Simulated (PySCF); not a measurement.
# C5H13As: NMR shifts, electronic excitations and K edges in gas and solvents, part 2 of 2

PySCF 2.14.0. Atoms count from 0. The steps go on from the part before.

### 6 TDDFT and polarisability: CAM-B3LYP/def2-SVPD in cyclohexane

Job settings and geometry (Å):

```
{"job": {"kind": "uv", "xc": "CAM-B3LYP", "basis": "def2-SVPD", "solvent": "cyclohexane", "nstates": 6, "ntriplets": 0}, "charge": 0, "multiplicity": 1}
C      2.434684    -0.437524    -0.088406
As     1.190991     0.999209    -0.601740
C     -0.574817     0.103820    -0.261513
C     -0.832682    -0.849853    -1.426516
C     -1.615984     1.221498    -0.260216
C     -0.613770    -0.651256     1.060683
H      2.359001    -1.255140    -0.819635
H      2.247736    -0.832794     0.918385
H      3.458988    -0.040344    -0.131828
H      1.231068     1.716473     0.748090
H     -0.099846    -1.671452    -1.452516
H     -1.833268    -1.307319    -1.331598
H     -0.792865    -0.329387    -2.396919
H     -2.630013     0.797972    -0.153975
H     -1.459524     1.922101     0.575546
H     -1.593638     1.800899    -1.196964
H      0.099005    -1.489280     1.079464
H     -0.387947     0.007878     1.913422
H     -1.620079    -1.076992     1.224532
```

Method: TDDFT CAM-B3LYP/def2-SVPD, vertical, IEF-PCM cyclohexane (non-equilibrium linear response), core orbitals frozen in the response.

Log:

```text
coarse grid: 65368 points
cycle   1  E = -2433.7883727641  dE = -4.218e-01  |g| = 3.596e-01  |ddm| = 8.534e+00
cycle   2  E = -2433.8013723343  dE = -1.300e-02  |g| = 2.917e-01  |ddm| = 1.450e+00
cycle   3  E = -2433.8185250160  dE = -1.715e-02  |g| = 3.677e-02  |ddm| = 7.544e-01
cycle   4  E = -2433.8188231051  dE = -2.981e-04  |g| = 1.911e-02  |ddm| = 1.340e-01
cycle   5  E = -2433.8189168073  dE = -9.370e-05  |g| = 3.562e-03  |ddm| = 5.496e-02
cycle   6  E = -2433.8189202222  dE = -3.415e-06  |g| = 8.504e-04  |ddm| = 1.207e-02
final grid: 138952 points
cycle   7  E = -2433.8188567429  dE = -2.366e-07  |g| = 7.873e-04  |ddm| = 2.000e-02
cycle   8  E = -2433.8188567330  dE =  9.878e-09  |g| = 8.517e-04  |ddm| = 5.388e-03
cycle   9  E = -2433.8188569123  dE = -1.793e-07  |g| = 4.995e-05  |ddm| = 2.016e-03
cycle  10  E = -2433.8188569132  dE = -8.449e-10  |g| = 2.205e-05  |ddm| = 2.184e-04
converged SCF energy = -2433.8188569132

Static polarisability (au): isotropic 108.741, principal 98.744 105.662 121.818

Singlet excitations
state   eV       nm        f      main configurations
  1   6.0864    203.7   0.06290   H->L 0.81, H->L+2 0.11
  2   6.3185    196.2   0.15663   H->L+1 0.72, H->L+2 0.19
  3   6.7909    182.6   0.24777   H->L+2 0.48, H->L+1 0.15, H->L+3 0.13
  4   7.4207    167.1   0.02853   H->L+3 0.48, H->L 0.12, H->L+4 0.11
  5   7.5280    164.7   0.03534   H-1->L 0.67, H-1->L+2 0.15
  6   7.7851    159.3   0.04917   H->L+4 0.59, H->L+3 0.17, H-1->L+1 0.12
```

Run time: 45 s. Hardware: 1 thread of AMD EPYC 7R43, shared host; peak memory 1.3 GiB.

Key values: HOMO -7.88 eV, LUMO 1.19 eV; lowest singlet 6.09 eV.

### 7 Excited states and response: CAM-B3LYP/def2-SVPD in methanol

Same as in step 6 but for these lines:

```diff
@@ -1,2 +1,2 @@
-{"job": {"kind": "uv", "xc": "CAM-B3LYP", "basis": "def2-SVPD", "solvent": "cyclohexane", "nstates": 6, "ntriplets": 0}, "charge": 0, "multiplicity": 1}
+{"job": {"kind": "uv", "xc": "CAM-B3LYP", "basis": "def2-SVPD", "solvent": "methanol", "nstates": 6, "ntriplets": 0}, "charge": 0, "multiplicity": 1}
 C      2.434684    -0.437524    -0.088406
```

Method: TDDFT CAM-B3LYP/def2-SVPD, vertical, IEF-PCM methanol (non-equilibrium linear response), core orbitals frozen in the response.

Log:

```text
coarse grid: 65368 points
cycle   1  E = -2433.7907387077  dE = -4.237e-01  |g| = 3.575e-01  |ddm| = 8.531e+00
cycle   2  E = -2433.8037395500  dE = -1.300e-02  |g| = 2.890e-01  |ddm| = 1.404e+00
cycle   3  E = -2433.8203937888  dE = -1.665e-02  |g| = 3.413e-02  |ddm| = 7.606e-01
cycle   4  E = -2433.8206610596  dE = -2.673e-04  |g| = 1.716e-02  |ddm| = 1.324e-01
cycle   5  E = -2433.8207349685  dE = -7.391e-05  |g| = 3.149e-03  |ddm| = 5.583e-02
cycle   6  E = -2433.8207380103  dE = -3.042e-06  |g| = 8.275e-04  |ddm| = 1.367e-02
final grid: 138952 points
cycle   7  E = -2433.8206749674  dE = -3.181e-07  |g| = 7.276e-04  |ddm| = 2.005e-02
cycle   8  E = -2433.8206749804  dE = -1.305e-08  |g| = 7.681e-04  |ddm| = 5.462e-03
cycle   9  E = -2433.8206751208  dE = -1.404e-07  |g| = 4.857e-05  |ddm| = 1.826e-03
cycle  10  E = -2433.8206751224  dE = -1.581e-09  |g| = 3.133e-05  |ddm| = 3.814e-04
cycle  11  E = -2433.8206751229  dE = -4.302e-10  |g| = 1.076e-05  |ddm| = 2.233e-04
converged SCF energy = -2433.8206751229

Static polarisability (au): isotropic 136.777, principal 127.490 134.443 148.396

Singlet excitations
state   eV       nm        f      main configurations
  1   6.1678    201.0   0.05975   H->L 0.82, H->L+2 0.09
  2   6.3884    194.1   0.15440   H->L+1 0.74, H->L+2 0.18
  3   6.8150    181.9   0.25566   H->L+2 0.54, H->L+3 0.18, H->L+1 0.14
  4   7.5045    165.2   0.03896   H-1->L 0.56, H->L+3 0.21
  5   7.5656    163.9   0.02930   H->L+3 0.44, H-1->L 0.19, H-1->L+2 0.09
  6   7.8448    158.0   0.07718   H-1->L+1 0.55, H->L+4 0.27
```

It took 46 s on 1 thread of AMD EPYC 7R43, shared host; peak memory 1.3 GiB.

This run: HOMO -7.91 eV, LUMO 1.27 eV; lowest singlet 6.17 eV.

### 8 Core excitations: BHandHLYP/def2-SVPD+aug-pcX-1+pcseg-1

Same as in step 7 but for these lines:

```diff
@@ -1,2 +1,2 @@
-{"job": {"kind": "uv", "xc": "CAM-B3LYP", "basis": "def2-SVPD", "solvent": "methanol", "nstates": 6, "ntriplets": 0}, "charge": 0, "multiplicity": 1}
+{"job": {"kind": "xas", "xc": "BHandHLYP", "basis": {"default": "aug-pcX-1", "H": "pcseg-1", "As": "def2-SVPD"}}, "charge": 0, "multiplicity": 1}
 C      2.434684    -0.437524    -0.088406
```

Level: core-valence-separated TDA BHandHLYP/aug-pcX-1 H:pcseg-1 As:def2-SVPD, K edges, non-relativistic, gas phase.

Log:

```text
coarse grid: 65368 points
cycle   1  E = -2433.7422823943  dE = -4.018e-01  |g| = 3.401e-01  |ddm| = 4.808e+00
cycle   2  E = -2433.7622246837  dE = -1.994e-02  |g| = 2.304e-01  |ddm| = 7.494e-01
cycle   3  E = -2433.7741774262  dE = -1.195e-02  |g| = 4.981e-02  |ddm| = 3.249e-01
cycle   4  E = -2433.7747453449  dE = -5.679e-04  |g| = 2.152e-02  |ddm| = 9.505e-02
cycle   5  E = -2433.7748623335  dE = -1.170e-04  |g| = 3.458e-03  |ddm| = 3.016e-02
cycle   6  E = -2433.7748649636  dE = -2.630e-06  |g| = 9.262e-04  |ddm| = 6.630e-03
final grid: 138952 points
cycle   7  E = -2433.7748126752  dE = -1.740e-07  |g| = 8.579e-04  |ddm| = 7.447e-03
cycle   8  E = -2433.7748126627  dE =  1.249e-08  |g| = 9.038e-04  |ddm| = 2.274e-03
cycle   9  E = -2433.7748128753  dE = -2.126e-07  |g| = 5.279e-05  |ddm| = 1.018e-03
cycle  10  E = -2433.7748128760  dE = -6.735e-10  |g| = 1.594e-05  |ddm| = 1.107e-04
converged SCF energy = -2433.7748128760

C K edge
   eV          f      from atoms
  285.214   0.00985   C0
  285.386   0.01173   C4
  285.397   0.01138   C5
  285.417   0.01074   C3
  285.477   0.04228   C2
  285.739   0.04035   C0
  285.983   0.02616   C5
  286.059   0.02774   C4
  286.087   0.02725   C3
  286.113   0.02561   C5
  286.118   0.02814   C3
  286.145   0.02608   C0
  286.212   0.02921   C4
  286.282   0.02693   C0
  286.589   0.00265   C4
  286.620   0.00689   C5
  286.636   0.00655   C0
  286.771   0.00752   C3
  286.806   0.00166   C3
  286.813   0.00529   C4
  286.843   0.00020   C2
  286.880   0.00328   C5
  287.013   0.00095   C0
  287.063   0.00139   C2
```

It took 25 s on 1 thread of AMD EPYC 7R43, shared host; peak memory 1.2 GiB.

### 9 Run by run: NMR shifts

Shifts (ppm), means over like atoms, with basis size and wall time:

| run | C2 | C3 | C0 | H9 | H10 | H6 | As1 | functions | time |
| --- | --- | --- | --- | --- | --- | --- | --- | --- | --- |
| PBE0/pcSseg-1 in cyclohexane | 32.0 | 31.2 | 2.1 | 3.22 | 1.17 | 0.92 | 495 | 191 | 32 s |
| PBE0/pcSseg-1 in methanol | 33.3 | 31.4 | 2.4 | 3.23 | 1.18 | 0.98 | 493 | 191 | 29 s |

The continuum's effect on the ground state:

| solvent | ε | polarisation energy (Eh) | μ (D) |
| --- | --- | --- | --- |
| cyclohexane | 2.02 | -0.0012 | 1.31 |
| methanol | 32.61 | -0.0034 | 1.64 |

### 10 Comparing the runs: electronic excitations

Excitations and ground-state properties, with basis size and wall time:

| run | lowest singlet (eV) | brightest (eV) | f | gap (eV) | α (Å³) | μ (D) | functions | time |
| --- | --- | --- | --- | --- | --- | --- | --- | --- |
| CAM-B3LYP/def2-SVPD | 6.10 | 6.85 | 0.174 | 9.01 | 14.08 | 1.08 | 242 | 66 s |
| CAM-B3LYP/def2-SVPD in cyclohexane | 6.09 | 6.79 | 0.248 | 9.07 | 16.11 | 1.26 | 242 | 45 s |
| CAM-B3LYP/def2-SVPD in methanol | 6.17 | 6.82 | 0.256 | 9.17 | 20.27 | 1.62 | 242 | 46 s |

The continuum's effect on the ground state:

| solvent | ε | polarisation energy (Eh) | μ (D) |
| --- | --- | --- | --- |
| cyclohexane | 2.02 | -0.0012 | 1.26 |
| methanol | 32.61 | -0.0035 | 1.62 |

### 11 Results

The summary covers parts 1 to 2.

| quantity | value |
| --- | --- |
| point group | C1 |
| rotational constants (main isotopes) | 3.18, 1.70, 1.50 GHz |
| 13C shifts against TMS (PBE0/pcSseg-1, cyclohexane, means over atoms taken as alike) | 32.0, 31.2, 2.1 ppm |
| 1H shifts against TMS (PBE0/pcSseg-1, cyclohexane, means over atoms taken as alike) | 3.22, 1.17, 0.92 ppm |
| 75As shifts against AsH3 (PBE0/pcSseg-1, cyclohexane) | 495 ppm |
| lowest singlet (CAM-B3LYP/def2-SVPD) | 6.10 eV (203 nm), f = 0.042 |
| brightest single state of those computed | state 3, 6.85 eV, f = 0.174 |
| surface potential, least and greatest | -0.89 V and 0.69 V |
| C K edge | first line 285.21 eV, strongest 285.48 eV (f = 0.042) |
| range of the shift of As1 | 493 to 495 ppm |
| range of the lowest singlet | 6.09 to 6.17 eV |

In words: Over 3 steps the energy fell by 0.115 eV; of the close pairs, C0–As1 changed most, 2.008 to 1.968 Å. At PBE0/pcSseg-1: The widest tensor belongs to As1: span 348 ppm, with a paramagnetic part of -1459 ppm. The first singlet state (HOMO→LUMO 0.82, HOMO→LUMO+2 0.10) lies at 6.10 eV and is weak; of the 6 states computed, the strongest absorption comes from state 3 at 6.85 eV. At the C edge the strongest single line lifts a 1s electron of C2 into several orbitals, led by LUMO+4 (weight 0.27), 0.3 eV above the first line. Absolute edge energies from this method are off by several eV; spacings are better. Across the 2 runs the shift of As1 moves most, between 493 (PBE0/pcSseg-1 in methanol) and 495 ppm (PBE0/pcSseg-1 in cyclohexane). The continuum holds electrostatics alone: no hydrogen bonds to the solvent, and the gas-phase geometry is kept. The lowest singlet runs from 6.09 eV (CAM-B3LYP/def2-SVPD in cyclohexane) to 6.17 eV (CAM-B3LYP/def2-SVPD in methanol), while the orbital gap spans 9.01 to 9.17 eV. The lowest state need not be the same one in every run. Spin-orbit coupling is left out, which matters for shieldings and couplings at and beside the heavy atoms.
